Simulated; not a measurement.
# Sb: from a guess to a relaxed structure, part 3 of 3

Aim: relax a trial structure of Sb and see where it ends.

DFT PBE, scalar-relativistic, plane waves, PAW.

### 4 Relaxation on the finer mesh

The end of the coarse run is made exact in the group found at a tolerance of 0.06 Å and reduced to its primitive cell.

input.yaml

```yaml
crystal:
  lattice:
    - [-5.2112125539, 5.2112125539, 3.594819144]
    - [5.2112125539, -5.2112125539, 3.594819144]
    - [5.2112125539, 5.2112125539, -3.594819144]
  atoms:
    - { symbol: Sb, position: [0.7560332484, 0.9455578049, 0.8104754435] }
    - { symbol: Sb, position: [0.1350823615, 0.9455578049, 0.1895245565] }
    - { symbol: Sb, position: [0.6955578049, 0.3850823615, 0.6895245565] }
    - { symbol: Sb, position: [0.6955578049, 0.0060332484, 0.3104754435] }
    - { symbol: Sb, position: [0.6149176385, 0.3044421951, 0.3104754435] }
    - { symbol: Sb, position: [0.9939667516, 0.3044421951, 0.6895245565] }
    - { symbol: Sb, position: [0.0544421951, 0.8649176385, 0.8104754435] }
    - { symbol: Sb, position: [0.0544421951, 0.2439667516, 0.1895245565] }
basis:
  ecutwfc: 420
kpoints:
  mp_grid: { grid: [6, 6, 6] }
hamiltonian:
  xc: pbe
scf:
  occupations: { method: gaussian, width: 0.02 }
output:
  forces: true
  stress: true
  eigenvalues: true
  write_density: true
  write_potential: true
  elf: true
  volumetric_format: npy
relax:
  adjacent_minimum: "off"
  f_tol: 0.01
  max_steps: 80
  cell: { stress_tol: 0.05 }
```

The run is started by

```sh
$ dft run input.yaml --threads 1 --pin off --max-ram 2560MiB --backend cpu --events-out ev --progress --plain --runs-dir out
```

Log (excerpt; [...] marks lines left out):

```text
Warning: RAYON_NUM_THREADS=1 ignored (pool sized by the plan → 1); use --threads N
[...]
Pseudopotentials: kind: paw
Pseudopotential: Sb, paw, valence charge 15, recommended cutoff 420 eV (normal), Sb.paw
Functional definition: PBE
[...]
Crystal: 8 atoms, lattice volume = 390.494 Å³
Basis set: ecut = 420 eV, 7605 PW (Γ), exchange–correlation on 120×120×120 points (8 copies of the dense FFT grid, shifted against one another)
[...]
    - { symbol: Sb, position: [0.6955578049249999, 0.38508236144999997, 0.6895245565249999] }
    - { symbol: Sb, position: [0.6955578049249999, 0.006033248399999941, 0.31047544347499995] }
    - { symbol: Sb, position: [0.6149176385499999, 0.304442195075, 0.31047544347499995] }
    - { symbol: Sb, position: [0.9939667515999999, 0.3044421950750001, 0.6895245565249999] }
    - { symbol: Sb, position: [0.05444219507499999, 0.8649176385499999, 0.8104754434749999] }
    - { symbol: Sb, position: [0.054442195074999984, 0.24396675159999998, 0.18952455652499994] }
```

Run time: 86 s. Hardware: 1 thread of Arm Neoverse V2, shared host; peak memory 0.93 GiB.

Relaxation path:

| step | E - E(step 1) (eV/cell) | largest force component (eV/Å) | pressure (GPa) | volume (Å³) |
| --- | --- | --- | --- | --- |
| 1 | 0.0000 | 0.0074 | -0.01 | 390.49 |
| 2 | 0.0000 | 0.0074 | -0.01 | 390.49 |

Step 1 is the start. Step 2 repeats the geometry before it on a plane-wave basis chosen anew for that cell, so its energy need not be comparable with the rows above.

Lengths and angles in the start's conventional setting:

|  | before | after | change |
| --- | --- | --- | --- |
| a (Å) | 10.422 | 10.422 | 0.0 % |
| b (Å) | 10.422 | 10.422 | 0.0 % |
| c (Å) | 7.190 | 7.190 | 0.0 % |
| volume (Å³/atom) | 48.81 | 48.81 | 0.0 % |
| shortest distance (Å) | 2.872 | 2.872 | 0.0 % |
| space group (0.01 Å) | I4_1/amd | I4_1/amd | same |

The run keeps the 16 symmetry operations of the start, so it could not have lowered the symmetry.

Axes a, b and c in the maps are those of this run's conventional cell (a, b, c = 10.422, 10.422, 7.190 Å).

Density in a lattice plane of the grid's cell (edges 10.42 and 7.19 Å, at 0.000 of the third edge), which holds Sb.

Ten even steps from '0' (0.00 e/Å³) to '9' (15.47 e/Å³):
```
000000000000000000000000
000000000000000000000000
000000011000000011000000
000000199100000199100000
000000154000000045100000
000000000000000000000000
000000000000000000000000
000000000000000000000000
000000000000000000000000
000000000000000000000000
000000000000000000000000
000011000000000000011000
000199100000000000199100
000044000000000000044000
```
Columns run along the first of these edges and rows up along the second, over one cell in 24 and 14 even steps from the bottom left corner. Atoms in the plane (fractional): Sb at (0.69, 0.70), Sb at (0.31, 0.70), Sb at (0.81, 0.05), Sb at (0.19, 0.05).

ELF in the same plane.

Ten even steps from ' ' (0.00) to '@' (0.83):
```
..::==------++##++::..      ..::++##++------==::
....::--++##%%++====--::..::--====++%%##++--::..
      ::++**==::::--==--::--==--::::==**++::    
      ::**++::    ::==--::--==::    ::++**::    
      --%%**--    --==--..--==--    --**%%--    
      ==%%@@##++++++++..  ..++++++++##@@%%==    
      ..++@@@@@@@@##--      --##@@@@@@@@++..    
          ..--====--..      ..--====--..        
        ..                              ..      
    ::**%%%%##++..              ..++##%%%%**::  
  ..++######@@@@%%::          ::%%@@@@######++..
..::++==::::++%%%%==          ==%%%%++::::==++::
..--==::    ::++##::          ::##++::    ::==--
::--==--    --++++..          ..++++--    --==--
```
Columns run along the first of these edges and rows up along the second, over one cell in 24 and 14 even steps from the bottom left corner. Atoms in the plane (fractional): Sb at (0.69, 0.70), Sb at (0.31, 0.70), Sb at (0.81, 0.05), Sb at (0.19, 0.05).

Both are smooth fields of the valence electrons: close to the nuclei they are not physical.

Maxima of ELF outside the ion cores: 0.83 beside Sb, off the lines to its neighbours, 1.5 Å from Sb; 0.71 on the Sb–Sb line, 1.5 Å from Sb.

### 5 Summary of results

The summary covers parts 1 to 3. Changes of volume or cell count from the first structure of part 1.

```
                              quantity                                                                        value
symmetry at the end (tolerance 0.02 Å)                                               space group I4_1/amd (No. 141)
                     conventional cell  a = 10.422 Å, b = 10.422 Å, c = 7.190 Å, α = 90.00°, β = 90.00°, γ = 90.00°
                                volume                                                                48.81 Å³/atom
        energy over the standard state                                                                +0.12 eV/atom
                       gap on the mesh                                                                      1.07 eV
```

The space group I4_1/amd (No. 141) is kept, and the volume per atom shrinks by 19.2 % from the first guess. It lies above the element's standard state, so it is metastable at best. No finished test with a distortion of lower symmetry is shown, so the end may be a saddle point. These runs have no spin-orbit coupling; with Sb it would split and shift bands.
